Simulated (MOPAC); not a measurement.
# GeCl3 (SMILES [Cl][Ge]([Cl])[Cl]) at AM1 (COSMO benzene)

What is the vertical ionisation energy of GeCl3 at AM1 (COSMO benzene)? The job is set up through an ASE script.

The calculation is run with MOPAC 23.2.5.

### 1 The system as given

GeCl3: 4 atoms, total charge 0, spin state doublet. SMILES: `[Cl][Ge]([Cl])[Cl]`. Geometry: a GFN2-xTB relaxation, a rough one for these elements and not checked as a minimum.

Bond lengths: Cl1–Ge2 2.190 Å, Ge2–Cl3 2.190 Å, Ge2–Cl4 2.190 Å. Angles: Cl1–Ge2–Cl3 105.5°, Cl1–Ge2–Cl4 105.3°, Cl3–Ge2–Cl4 105.6°.

### 2 Energy and forces at AM1 (COSMO benzene)

File mopac_ase.py:

```python
from ase.calculators.mopac import MOPAC
from ase import Atoms

atoms = Atoms(
    ['Cl', 'Ge', 'Cl', 'Cl'],
    positions=[
        [-1.297180, -0.276550, 1.527290],
        [-0.184700, -0.517180, -0.344270],
        [1.926540, -0.581230, 0.233370],
        [-0.444660, 1.374950, -1.416390],
    ],
)
calc = MOPAC(label="job", method="AM1", task="1SCF GRADIENTS DAMP=0.5 PL DISP ITRY=80 EPS=2.27 PRECISE CAMP-KING THREADS=1 AUX(PRECISION=6) UHF DOUBLET")
atoms.calc = calc
e = atoms.get_potential_energy()
print(f"heat of formation: {e:.6f} eV")
print("forces (eV/A):")
for sym, f in zip(atoms.get_chemical_symbols(), atoms.get_forces()):
    print(f"{sym:2s} {f[0]:10.5f} {f[1]:10.5f} {f[2]:10.5f}")
print("dipole (e A):", atoms.get_dipole_moment().round(4))
```

The run is started by

```sh
$ export ASE_MOPAC_COMMAND="mopac PREFIX.mop > /dev/null 2>&1"
$ python mopac_ase.py
```

Standard output:

```text
heat of formation: -4.087885 eV
forces (eV/A):
Cl    0.45507   -0.23005   -0.91613
Ge    0.45073    1.28448    0.85751
Cl   -0.98413   -0.08651   -0.33753
Cl    0.07833   -0.96792    0.39615
dipole (e A): [-0.1855 -0.5224 -0.3475]
```

The calculator wrote job.mop:

```
AM1 1SCF GRADIENTS DAMP=0.5 PL DISP ITRY=80 EPS=2.27 PRECISE CAMP-KING THREADS=1 AUX(PRECISION=6) UHF DOUBLET RELSCF=0.0001 
Title: ASE calculation

 Cl -1.29718 1 -0.27655 1 1.52729 1
 Ge -0.1847 1 -0.51718 1 -0.34427 1
 Cl 1.92654 1 -0.58123 1 0.23337 1
 Cl -0.44466 1 1.37495 1 -1.41639 1
```

Wall time 0.32 s (1 thread of Arm Neoverse N1, shared host).

### 3 The singlet cation

File mol.xyz:

```xyz
4

Cl    -1.297180    -0.276550     1.527290
Ge    -0.184700    -0.517180    -0.344270
Cl     1.926540    -0.581230     0.233370
Cl    -0.444660     1.374950    -1.416390
```

File calc.py:

```python
from ase.calculators.mopac import MOPAC
from ase.io import read

atoms = read("mol.xyz")
calc = MOPAC(label="job", method="AM1", task="1SCF GRADIENTS EPS=2.27 PL ITRY=80 DISP DAMP=0.5 CAMP-KING PRECISE AUX(PRECISION=6) THREADS=1", charge=1)
atoms.calc = calc
energy = atoms.get_potential_energy()
print("energy / eV: %.6f" % energy)
homo, lumo = calc.get_homo_lumo_levels()
print(f"HOMO {homo:.3f} eV, LUMO {lumo:.3f} eV, gap {lumo - homo:.3f} eV")
```

The run is started by

```sh
$ export ASE_MOPAC_COMMAND="mopac PREFIX.mop > /dev/null 2>&1"
$ python calc.py
```

Standard output:

```text
energy / eV: 5.158942
HOMO -15.733 eV, LUMO -7.638 eV, gap 8.095 eV
```

The calculator wrote job.mop:

```
AM1 1SCF GRADIENTS EPS=2.27 PL ITRY=80 DISP DAMP=0.5 CAMP-KING PRECISE AUX(PRECISION=6) THREADS=1 RELSCF=0.0001 CHARGE=1 
Title: ASE calculation

 Cl -1.29718 1 -0.27655 1 1.52729 1
 Ge -0.1847 1 -0.51718 1 -0.34427 1
 Cl 1.92654 1 -0.58123 1 0.23337 1
 Cl -0.44466 1 1.37495 1 -1.41639 1
```

It took 1.1 s on 1 thread of Arm Neoverse N1, shared host.

### 4 Outcome

Level: AM1 (COSMO benzene).

| quantity | value |
| --- | --- |
| doublet GeCl3: total energy | -44.35805 Eh |
| doublet GeCl3: dipole moment | 3.14 D |
| doublet GeCl3: HOMO energy (α spin) | -10.74 eV |
| doublet GeCl3: heat of formation at this unrelaxed shape | -94.3 kcal/mol |
| doublet GeCl3: ⟨S²⟩ | 0.754 |
| doublet GeCl3: largest force on an atom | 1.609 eV/Å |
| singlet cation: total energy | -44.01824 Eh |
| singlet cation: HOMO energy | -15.73 eV |
| singlet cation: LUMO energy | -7.64 eV |
| singlet cation: HOMO–LUMO gap | 8.10 eV |
| singlet cation: heat of formation at this unrelaxed shape | 119.0 kcal/mol |
| singlet cation: largest force on an atom | 2.885 eV/Å |
| vertical ionisation energy (to the singlet cation) | 9.247 eV |

The vertical ionisation energy comes to 9.25 eV (213 kcal/mol). The largest force (doublet GeCl3) is 1.61 eV/Å: the shape isn't a stationary point for this species at this level. The continuum is in equilibrium with both charges, so this lies below a true vertical value in solution, where the slow polarisation stays frozen. Only the singlet of the ionised species was computed; a triplet could lie lower.
